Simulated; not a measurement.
# F4Fe: levels of theory, part 2 of 2

The task, for F4Fe: compare levels of theory; the runs are relaxing the atoms, batch in weak fields and harmonic vibrations.

DFT unrestricted B3LYP, scalar-relativistic (X2C), Gaussian basis x2c-TZVPPall, and further levels as typed in the inputs. The steps go on from the part before.

## Step 8: Relaxing the atoms: unrestricted BHLYP (X2C), Gaussian basis x2c-TZVPPall

input.yaml

```yaml
relax:
  f_tol: 0.001
  max_steps: 200
crystal:
  periodic: [false, false, false]
  atoms:
    - { symbol: Fe, position_ang: [-0.004148, -0.003334, 0.000811] }
    - { symbol: F, position_ang: [1.572523, -0.002186, 0.696022] }
    - { symbol: F, position_ang: [-1.588205, 0.018494, 0.696598] }
    - { symbol: F, position_ang: [-0.00086, 1.583313, -0.704968] }
    - { symbol: F, position_ang: [-0.009827, -1.589622, -0.69166] }
magnetization:
  spin_polarized: true
  initial_magnetization: 2
basis:
  gaussian: { orbitals: x2c-TZVPPall }
hamiltonian:
  xc: { name: BHLYP }
output:
  orbitals: {}
```

The run is started by

```
> dft run input.yaml --threads 4 --pin off --max-ram 8192MiB --backend cpu --events-out ev --progress --plain --runs-dir out
```

The log of the run (excerpt; [...] marks lines left out):

```text
Warning: RAYON_NUM_THREADS=4 ignored (pool sized by the plan → 4); use --threads N
[...]
Functional definition: BHLYP
[...]
1292 factors; their error is unknown
[...]
mean field -45506.65564085 eV, -1672.3387492823 hartree, gradient 8.3e-6 eV, S^2 2.909823; 9 other end points of the search recorded, 0 dependent functions left out
[...]
reference -45506.65578458 eV, -1672.3387545641 hartree; 32, 30 occupied and 156, 158 virtual orbitals, 1292 factors
relax step   1: F+E_penalty+E_count = -45506.65564085 eV  Δ(F+E_penalty+E_count) = +0.000e0 eV  max|allowed force component| = 1.578e0 eV/Å  Δτ_max = 0.0000 Å  (756 SCF iters, accepted)
[...]
relax step   3: F+E_penalty+E_count = -45506.91050940 eV  Δ(F+E_penalty+E_count) = -8.283e-2 eV  max|allowed force component| = 4.168e-1 eV/Å  Δτ_max = 0.0564 Å  (234 SCF iters, accepted)
[...]
1292 factors; their error is unknown
[...]
mean field -45506.93279152 eV, -1672.3489343815 hartree, gradient 6.9e-6 eV, S^2 2.608615; 12 other end points of the search recorded, 0 dependent functions left out
[...]
reference -45506.93293440 eV, -1672.3489396322 hartree; 32, 30 occupied and 156, 158 virtual orbitals, 1292 factors
Total energy: -45506.93293440 eV, -1672.3489396322 hartree
Relativity: scalar
Atom 0 at    -0.006047     0.000495    -0.158614 Å, force    -0.000047    -0.000077     0.000010 eV/Å
Atom 1 at     1.403688    -0.001210     0.746002 Å, force    -0.000033     0.000015    -0.000003 eV/Å
Atom 2 at    -1.419102     0.011827     0.746828 Å, force     0.000092     0.000008    -0.000042 eV/Å
Atom 3 at     0.002849     1.596256    -0.677201 Å, force    -0.000004    -0.000064     0.000016 eV/Å
Atom 4 at    -0.011905    -1.600703    -0.660212 Å, force    -0.000009     0.000118     0.000018 eV/Å
Dipole moment:     0.008702    -0.001450    -0.265970 e Å
```

It took 4.3 min on 4 threads of Arm Neoverse V2, shared host; peak memory 0.94 GiB.

The steps of the relaxation:

```csv
step,energy from step 1 (eV),largest force component (eV/Å)
1,0.0000,1.5779
2,-0.1720,0.8295
3,-0.2549,0.4168
4,-0.2664,0.2355
5,-0.2750,0.1189
6,-0.2742,0.2287
7,-0.2771,0.0087
8,-0.2771,0.0060
9,-0.2771,0.0055
10,-0.2772,0.0001
```

Step 1 is the start. Step 6 was tried and not accepted.

Before: Bond lengths: Fe1–F2 1.723 Å, Fe1–F3 1.730 Å, Fe1–F4 1.737 Å, Fe1–F5 1.731 Å. Angles: F2–Fe1–F3 132.5°, F2–Fe1–F4 99.3°, F2–Fe1–F5 99.5°, F3–Fe1–F4 98.8°, F3–Fe1–F5 99.8°, F4–Fe1–F5 132.4°.

After: Bond lengths: Fe1–F2 1.675 Å, Fe1–F3 1.678 Å, Fe1–F4 1.678 Å, Fe1–F5 1.678 Å. Angles: F2–Fe1–F3 114.7°, F2–Fe1–F4 99.4°, F2–Fe1–F5 99.4°, F3–Fe1–F4 99.5°, F3–Fe1–F5 99.5°, F4–Fe1–F5 144.6°.

## Step 9: Batch in weak fields

It takes final geometries of earlier steps.

input.yaml

```yaml
magnetization:
  spin_polarized: true
  initial_magnetization: 2
hamiltonian:
  xc: { name: BHLYP }
batch:
  members: [f0p.yaml, f0m.yaml, f1p.yaml, f1m.yaml, f2p.yaml, f2m.yaml]
output:
  forces: true
# f0m.yaml, one of 6 members:
crystal:
  periodic: [false, false, false]
  atoms:
    - { symbol: Fe, position_ang: [-0.0060473, 0.000495, -0.15861364] }
    - { symbol: F, position_ang: [1.40368771, -0.00120963, 0.74600211] }
    - { symbol: F, position_ang: [-1.41910171, 0.01182679, 0.74682772] }
    - { symbol: F, position_ang: [0.00284933, 1.59625592, -0.6772012] }
    - { symbol: F, position_ang: [-0.01190502, -1.60070308, -0.66021199] }
basis:
  gaussian:
    orbitals: x2c-TZVPPall
    point_charges:
      - { charge: 2.500062, position_ang: [59.993897, 0.001333, -0.000639] }
      - { charge: -2.500062, position_ang: [-60.006103, 0.001333, -0.000639] }
```

The log of the run (excerpt; [...] marks lines left out):

```text
Warning: RAYON_NUM_THREADS=4 ignored (pool sized by the plan → 4); use --threads N
[...]
[... 1 set-up line as earlier in the session ...]
[...]
Member 2: Total energy: -45506.93297687 eV, -1672.3489411930 hartree
Member 2: Relativity: scalar
Member 2: Atom 0 at    -0.006047     0.000495    -0.158614 Å, force     0.000045     0.058148    -0.000089 eV/Å
Member 2: Atom 1 at     1.403688    -0.001210     0.746002 Å, force    -0.000011    -0.005241     0.000002 eV/Å
Member 2: Atom 2 at    -1.419102     0.011827     0.746828 Å, force     0.000150    -0.005196    -0.000094 eV/Å
Member 2: Atom 3 at     0.002849     1.596256    -0.677201 Å, force    -0.000184    -0.023843     0.006402 eV/Å
Member 2: Atom 4 at    -0.011905    -1.600703    -0.660212 Å, force    -0.000000    -0.023883    -0.006221 eV/Å
Member 2: Dipole moment:     0.008703     0.005669    -0.265984 e Å
Member 3: Total energy: -45506.93303440 eV, -1672.3489433072 hartree
[...]
Member 5: Atom 2 at    -1.419102     0.011827     0.746828 Å, force    -0.004950     0.000055     0.010332 eV/Å
Member 5: Atom 3 at     0.002849     1.596256    -0.677201 Å, force    -0.000002    -0.006791     0.008917 eV/Å
Member 5: Atom 4 at    -0.011905    -1.600703    -0.660212 Å, force     0.000052     0.006682     0.008783 eV/Å
Member 5: Dipole moment:     0.008696    -0.001439    -0.271124 e Å
Member 4: Total energy: -45506.92766362 eV, -1672.3487459347 hartree
Member 4: Relativity: scalar
Member 4: Atom 0 at    -0.006047     0.000495    -0.158614 Å, force    -0.000152    -0.000178     0.038136 eV/Å
Member 4: Atom 1 at     1.403688    -0.001210     0.746002 Å, force    -0.004870     0.000012    -0.010070 eV/Å
Member 4: Atom 2 at    -1.419102     0.011827     0.746828 Å, force     0.005104    -0.000046    -0.010376 eV/Å
Member 4: Atom 3 at     0.002849     1.596256    -0.677201 Å, force    -0.000005     0.006683    -0.008909 eV/Å
Member 4: Atom 4 at    -0.011905    -1.600703    -0.660212 Å, force    -0.000077    -0.006471    -0.008767 eV/Å
Member 4: Dipole moment:     0.008707    -0.001460    -0.260813 e Å
```

Run time: 6.2 min. Hardware: 4 threads of Arm Neoverse V2, shared host; peak memory 3.2 GiB.

## Step 10: Harmonic vibrations

It takes the final geometry of step 9.

input.yaml

```yaml
crystal:
  periodic: [false, false, false]
  atoms:
    - { symbol: Fe, position_ang: [-0.0060473, 0.000495, -0.15861364] }
    - { symbol: F, position_ang: [1.40368771, -0.00120963, 0.74600211] }
    - { symbol: F, position_ang: [-1.41910171, 0.01182679, 0.74682772] }
    - { symbol: F, position_ang: [0.00284933, 1.59625592, -0.6772012] }
    - { symbol: F, position_ang: [-0.01190502, -1.60070308, -0.66021199] }
magnetization:
  spin_polarized: true
  initial_magnetization: 2
basis:
  gaussian: { orbitals: x2c-TZVPPall }
hamiltonian:
  xc: { name: BHLYP }
phonons: {}
```

The run is started by

```
> dft run input.yaml --threads 4 --pin off --max-ram 8192MiB --backend cpu --events-out ev --progress --plain --runs-dir out
```

The log of the run (excerpt; [...] marks lines left out):

```text
Warning: RAYON_NUM_THREADS=4 ignored (pool sized by the plan → 4); use --threads N
[...]
[... 1 set-up line as earlier in the session ...]
[...]
1292 factors; their error is unknown
[...]
mean field -45506.93279154 eV, -1672.3489343821 hartree, gradient 1.0e-5 eV, S^2 2.608615; 10 other end points of the search recorded, 0 dependent functions left out
[...]
reference -45506.93293442 eV, -1672.3489396328 hartree; 32, 30 occupied and 156, 158 virtual orbitals, 1292 factors
[...]
1292 factors; their error is unknown
mean field -45506.93263960 eV, -1672.3489287984 hartree, gradient 2.2e-6 eV, S^2 2.608712; 0 other end points of the search recorded, 0 dependent functions left out
[...]
reference -45506.93278247 eV, -1672.3489340489 hartree; 32, 30 occupied and 156, 158 virtual orbitals, 1292 factors
[...]
1292 factors; their error is unknown
[...]
1292 factors; their error is unknown
mean field -45506.93277858 eV, -1672.3489339057 hartree, gradient 2.9e-6 eV, S^2 2.608900; 0 other end points of the search recorded, 0 dependent functions left out
[...]
reference -45506.93292146 eV, -1672.3489391566 hartree; 32, 30 occupied and 156, 158 virtual orbitals, 1292 factors
Total energy: -45506.93293442 eV, -1672.3489396328 hartree
Relativity: scalar
Atom 0 at    -0.006047     0.000495    -0.158614 Å, force    -0.000043    -0.000071     0.000010 eV/Å
Atom 1 at     1.403688    -0.001210     0.746002 Å, force    -0.000034     0.000015     0.000001 eV/Å
Atom 2 at    -1.419102     0.011827     0.746828 Å, force     0.000092     0.000004    -0.000046 eV/Å
Atom 3 at     0.002849     1.596256    -0.677201 Å, force    -0.000003    -0.000066     0.000016 eV/Å
Atom 4 at    -0.011905    -1.600703    -0.660212 Å, force    -0.000012     0.000117     0.000020 eV/Å
Dipole moment:     0.008702    -0.001450    -0.265970 e Å
Vibrations: 125.03 220.78 227.98 258.32 263.16 716.20 729.28 798.38 842.83 cm⁻¹, zero-point energy 0.259248 eV
```

It took 2.8 min on 4 threads of Arm Neoverse V2, shared host; peak memory 0.93 GiB.

Harmonic frequencies from the force constants, with rigid motions projected out (i: imaginary):

| mode | cm⁻¹ | IR (km/mol) |
| --- | --- | --- |
| 1 | 125 | 8.4 |
| 2 | 221 | 28.6 |
| 3 | 228 | 0.0 |
| 4 | 258 | 4.9 |
| 5 | 263 | 13.1 |
| 6 | 716 | 90.7 |
| 7 | 729 | 0.6 |
| 8 | 798 | 137.1 |
| 9 | 843 | 305.9 |

## Step 11: Summary of results

What follows sums up all 2 parts.

```
step                                                  level  energy above the lowest (eV)  charge  2S+1 typed  ⟨S²⟩  dipole (D)     time
   2  unrestricted B3LYP (X2C), Gaussian basis x2c-TZVPPall                         0.000       0           3  2.57        0.95  3.6 min
   4  unrestricted B3LYP (X2C), Gaussian basis x2c-TZVPPall                         0.000       0           3  2.57        0.95     98 s
   5   unrestricted PBE0 (X2C), Gaussian basis x2c-TZVPPall                         0.000       0           3  2.67        0.92  3.9 min
   7   unrestricted PBE0 (X2C), Gaussian basis x2c-TZVPPall                         0.000       0           3  2.67        0.92  1.7 min
   8  unrestricted BHLYP (X2C), Gaussian basis x2c-TZVPPall                         0.000       0           3  2.61        1.28  4.3 min
  10  unrestricted BHLYP (X2C), Gaussian basis x2c-TZVPPall                         0.000       0           3  2.61        1.28  2.8 min
```

Energies compare only among runs of one formula, size, charge, level and basis; each such set counts from its lowest member.

```
                      quantity            value
  mean polarisability (step 3)          4.98 Å³
 harmonic frequencies (step 4)  120 to 788 cm⁻¹
    zero-point energy (step 4)         0.245 eV
  mean polarisability (step 6)          4.85 Å³
 harmonic frequencies (step 7)  123 to 807 cm⁻¹
    zero-point energy (step 7)         0.250 eV
  mean polarisability (step 9)          4.62 Å³
harmonic frequencies (step 10)  125 to 843 cm⁻¹
   zero-point energy (step 10)         0.259 eV
```

In steps 2, 4, 5, 7, 8, 10 ⟨S²⟩ lies far over S(S+1): such a determinant mixes spin states (near 1 for a typed singlet, half singlet and half triplet), so its energy isn't that of the typed multiplicity. In step 4 all modes are real: a minimum. In step 7 all modes are real: a minimum. In step 10 all modes are real: a minimum.
